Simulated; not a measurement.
C2H7AlOSi, SMILES OC1[CH2][AlH][SiH2]1: vertical energies of changing the electron count, run with an electronic-structure code through its Python package.

`ip.py`:
```python
# -*- coding: utf-8 -*-
"""Vertical ionisation energy of C2H7AlOSi."""

import dft as az

BASIS_SET = "def2-TZVP"
XC = "b3lyp"
VDW = "d4"


def single_point(molecule, charge=0, unpaired=0):
    calc = (
        molecule.calculation()
        .basis(gaussian=BASIS_SET)
        .functional(XC, dispersion=VDW)
    )
    if charge:
        calc = calc.charge(charge)
    if unpaired:
        calc = calc.spin("collinear", total=unpaired)
    return calc.run(threads=1).report["free_energy_ev"]

GEOMETRY = """
O     0.02840    1.89290    0.16820
C     0.19130    0.61010    0.55730
C    -1.11700   -0.22730    0.40560
Al   -0.42030   -1.57850   -0.93320
Si    1.36170   -0.23490   -0.65310
H    -0.51280    2.39210    0.89690
H     0.63650    0.56670    1.59430
H    -1.31250   -0.69930    1.37410
H    -1.93550    0.38060    0.07170
H    -1.01810   -2.86420   -1.70860
H     1.67090    0.59490   -1.79030
H     2.50430   -0.88840    0.05100
"""


def main():
    system = az.Crystal.molecule()
    for line in GEOMETRY.strip().splitlines():
        symbol, *xyz = line.split()
        system = system.atom(symbol, [float(v) for v in xyz])

    # delta-SCF style differences, no relaxation
    parent = single_point(system, 0, 0)
    cation = single_point(system, 1, 1)
    print(f"E(N)   = {parent:.5f} eV")
    print(f"E(N-1) = {cation:.5f} eV  (1 unpaired)")
    print(f"vertical ionisation energy {cation - parent:.3f} eV")


if __name__ == "__main__":
    main()
```

What does it cost to change the electron count at this fixed geometry?

At this unrelaxed geometry removing an electron costs 8.43 eV.

The output:

```console
$ python ip.py
E(N)   = -18711.41058 eV
E(N-1) = -18702.97638 eV  (1 unpaired)
vertical ionisation energy 8.434 eV
```

Total energies depend on the basis set; only differences at equal settings carry meaning. The geometry is a force-field or estimated start, not a minimum of this method, and the basis set is short of its limit. All parts are taken at fixed geometry, without zero-point energy. At an unrelaxed start these energies can be a whole eV from those at the minimum, and a small affinity can change sign. b3lyp holds the VWN-RPA fit, as in Gaussian; the form of ORCA and Turbomole is b3lyp5. It ran for 93 s on 1 thread of Arm Neoverse N1 (shared host), peak memory 0.76 GiB.
